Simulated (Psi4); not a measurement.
**S: a first try and a second**

Aim: the energy of S at USCAN/def2-TZVPD (sweep point 4).

The calculation is run with Psi4 1.11.

## Step 1: The input as first written

Input file job.py:

```python
import psi4

psi4.set_memory(1600000000)
psi4.set_num_threads(1)
psi4.set_output_file('psi4.out', False)

geom = psi4.geometry("""
0 3
S      0.000000     0.000000     0.000000
symmetry c1
""")

options = {'reference': 'uks', 'puream': True, 'scf_type': 'pk', 'dft_radial_points': 99, 'dft_spherical_points': 590, 'maxiter': 150}
psi4.set_options(options)

e, wfn = psi4.energy("scan/def2-TZVPD", molecule=geom, return_wfn=True)
print(f'scan/def2-TZVPD energy: {e:.10f} Eh')
for k, v in sorted(psi4.core.scalar_variables().items()):
    print(f'{k:45s} {v:18.10f}')
```

Command:

```bash
$ python job.py
```

psi4.out:

```text
Psi4 1.11 release

   => Loading Basis Set <=

    Name: DEF2-TZVPD
    Role: ORBITAL
    Keyword: BASIS

         ---------------------------------------------------------
                                   SCF
                              UKS Reference
                        1 Threads,   1525 MiB Core
         ---------------------------------------------------------

  ==> Geometry <==

    Molecular point group: c1
    Geometry (in Angstrom), charge = 0, multiplicity = 3:

       Center              X                  Y                   Z               Mass
    ------------   -----------------  -----------------  -----------------  -----------------
         S            0.000000000000     0.000000000000     0.000000000000    31.972071174400

  Running in c1 symmetry.

  Rotational constants: A = ************  B = ************  C = ************ [cm^-1]
  Rotational constants: A = ************  B = ************  C = ************ [MHz]
  Nuclear repulsion =    0.000000000000000

  Charge       = 0
  Multiplicity = 3
  Electrons    = 16
  Nalpha       = 9
  Nbeta        = 7

  ==> Algorithm <==

  SCF Algorithm Type is PK.
  DIIS enabled.
  MOM disabled.
  Fractional occupation disabled.
  Guess Type is CORE.
  Energy threshold   = 1.00e-06
  Density threshold  = 1.00e-06
  Integral threshold = 1.00e-12

[... 53 lines left out ...]
    Weights Tolerance      =       1.00E-15
[... 45 lines left out ...]
  ==> Iterations <==

                        Total Energy        Delta E     RMS |[F,P]|

   @UKS iter   1:  -363.74227664387627   -3.63742e+02   3.30046e-01 ADIIS
   @UKS iter   2:  -381.69674349549734   -1.79545e+01   2.34508e-01 ADIIS
   @UKS iter   3:  -396.65565323724024   -1.49589e+01   6.46051e-02 ADIIS/DIIS
   @UKS iter   4:  -397.77890007751733   -1.12325e+00   2.45602e-02 ADIIS/DIIS
   @UKS iter   5:  -398.11589743736050   -3.36997e-01   5.55095e-03 ADIIS/DIIS
   @UKS iter   6:  -398.14359485029598   -2.76974e-02   1.11097e-03 ADIIS/DIIS
   @UKS iter   7:  -398.14444643712113   -8.51587e-04   5.13886e-05 DIIS
   @UKS iter   8:  -398.14445115807257   -4.72095e-06   1.19539e-05 DIIS
   @UKS iter   9:  -398.14445146891325   -3.10841e-07   3.55190e-06 DIIS
   @UKS iter  10:  -398.14445167040907   -2.01496e-07   3.72248e-06 DIIS
[... 130 lines of further cycles ...]
   @UKS iter 141:  -398.14445452229012   -1.50811e-07   3.15100e-06 DIIS
   @UKS iter 142:  -398.14445477281367   -2.50524e-07   3.27971e-06 DIIS
   @UKS iter 143:  -398.14445404555642    7.27257e-07   3.35469e-06 DIIS
   @UKS iter 144:  -398.14445491014942   -8.64593e-07   3.42870e-06 DIIS
   @UKS iter 145:  -398.14445483093112    7.92183e-08   3.28390e-06 DIIS
   @UKS iter 146:  -398.14445418965977    6.41271e-07   2.94505e-06 DIIS
   @UKS iter 147:  -398.14445092661009    3.26305e-06   9.64255e-06 DIIS
   @UKS iter 148:  -398.14445058460097    3.42009e-07   1.08662e-05 DIIS
   @UKS iter 149:  -398.14445308124857   -2.49665e-06   5.19499e-06 DIIS
   @UKS iter 150:  -398.14445305695449    2.42941e-08   5.42826e-06 DIIS

PsiException: Could not converge SCF iterations in 150 iterations.

  Failed to converge.
```

Standard output:

```text
Traceback (most recent call last):
  File "job.py", line 16, in <module>
    e, wfn = psi4.energy("scan/def2-TZVPD", molecule=geom, return_wfn=True)
psi4.driver.p4util.exceptions.SCFConvergenceError: Could not converge SCF iterations in 150 iterations.
```

It took 59 s on 1 thread of AMD EPYC 7R43 (Zen 3), shared host; peak memory 0.38 GiB.

## Step 2: Diagnosis

No converged result was reached.

The telling line is `psi4.driver.p4util.exceptions.SCFConvergenceError: Could not converge SCF iterations in 150 iterations.`. These settings are changed for another try.

## Step 3: The mended input

Changes to job.py since step 1:

```diff
@@ -12,3 +12,3 @@
 
-options = {'reference': 'uks', 'puream': True, 'scf_type': 'pk', 'dft_radial_points': 99, 'dft_spherical_points': 590, 'maxiter': 150}
+options = {'reference': 'uks', 'puream': True, 'scf_type': 'pk', 'dft_radial_points': 99, 'dft_spherical_points': 590, 'maxiter': 150, 'level_shift': 0.3, 'level_shift_cutoff': 1e-09, 'd_convergence': 1e-06}
 psi4.set_options(options)
```

Command:

```bash
$ python job.py
```

psi4.out:

```text
[...]
  Running in c1 symmetry.
[...]
  Nuclear repulsion =    0.000000000000000
[...]
  Multiplicity = 3
[...]
  Nalpha       = 9
  Nbeta        = 7
[...]
    Number of basis functions: 46
[...]
   @UKS iter   1:  -363.74227664387627   -3.63742e+02   3.30046e-01 ADIIS/SHIFT
[...]
   @UKS iter  13:  -398.14445234577130   -1.38855e-08   8.91784e-07 DIIS/SHIFT
[...]
   @S^2 Observed:                2.007123129E+00
[...]
    Orbital Energies [Eh]
    ---------------------
    Alpha Occupied:
       1A    -88.583161     2A     -7.908554     3A     -5.860303
       4A     -5.860303     5A     -5.840324     6A     -0.696056
       7A     -0.317455     8A     -0.317453     9A     -0.262664
    Alpha Virtual:
      10A      0.346146    11A      0.357123    12A      0.357124
      13A      0.360478    14A      0.423944    15A      0.423945
      16A      0.439364    17A      0.439364    18A      0.445021
      19A      0.674168    20A      0.674169    21A      0.694945
      22A      0.726738    23A      0.726741    24A      0.753748
      25A      0.753751    26A      0.761951    27A      0.919993
[...]
  @UKS Final Energy:  -398.14445234577130
   => Energetics <=
    Nuclear Repulsion Energy =              0.0000000000000000
    One-Electron Energy =                -549.5771165145574741
    Two-Electron Energy =                 177.1065144328915437
    DFT Exchange-Correlation Energy =     -25.6738502641054112
    Empirical Dispersion Energy =           0.0000000000000000
    VV10 Nonlocal Energy =                  0.0000000000000000
    Total Energy =                       -398.1444523457712990
[...]
 Multipole Moments:
 ------------------------------------------------------------------------------------
     Multipole            Electronic (a.u.)      Nuclear  (a.u.)        Total (a.u.)
 ------------------------------------------------------------------------------------
 L = 1.  Multiply by 2.5417464519 to convert [e a0] to [Debye]
 Dipole X            :         -0.0000000            0.0000000           -0.0000000
 Dipole Y            :         -0.0000000            0.0000000           -0.0000000
 Dipole Z            :         -0.0000000            0.0000000           -0.0000000
 Magnitude           :                                                    0.0000000
[...]
```

On the terminal:

```text
scan/def2-TZVPD energy: -398.1444523458 Eh
CURRENT ENERGY                                   -398.1444523458
CURRENT REFERENCE ENERGY                         -398.1444523458
DD SOLVATION ENERGY                                 0.0000000000
DFT FUNCTIONAL TOTAL ENERGY                      -398.1444523458
DFT TOTAL ENERGY                                 -398.1444523458
DFT VV10 ENERGY                                     0.0000000000
DFT XC ENERGY                                     -25.6738502641
GRID ELECTRONS ALPHA                                9.0000000000
GRID ELECTRONS BETA                                 7.0000000000
GRID ELECTRONS TOTAL                               16.0000000000
NUCLEAR REPULSION ENERGY                            0.0000000000
ONE-ELECTRON ENERGY                              -549.5771165146
PCM POLARIZATION ENERGY                             0.0000000000
PE ENERGY                                           0.0000000000
SCF ITERATION ENERGY                             -398.1444523458
SCF ITERATIONS                                     13.0000000000
SCF TOTAL ENERGY                                 -398.1444523458
TWO-ELECTRON ENERGY                               177.1065144329
XC GRID RADIAL POINTS                              99.0000000000
XC GRID SPHERICAL POINTS                          590.0000000000
XC GRID TOTAL POINTS                            57230.0000000000
```

Run time: 7.8 s. Hardware: 1 thread of AMD EPYC 7R43 (Zen 3), shared host; peak memory 0.37 GiB.

## Step 4: Results

At USCAN/def2-TZVPD (sweep point 4):

| quantity | value |
| --- | --- |
| total energy | -398.14445 Eh |
| dipole moment | 0.00 D |
| HOMO energy (highest over α and β) | -6.42 eV |
| ⟨S²⟩ | 2.007 |
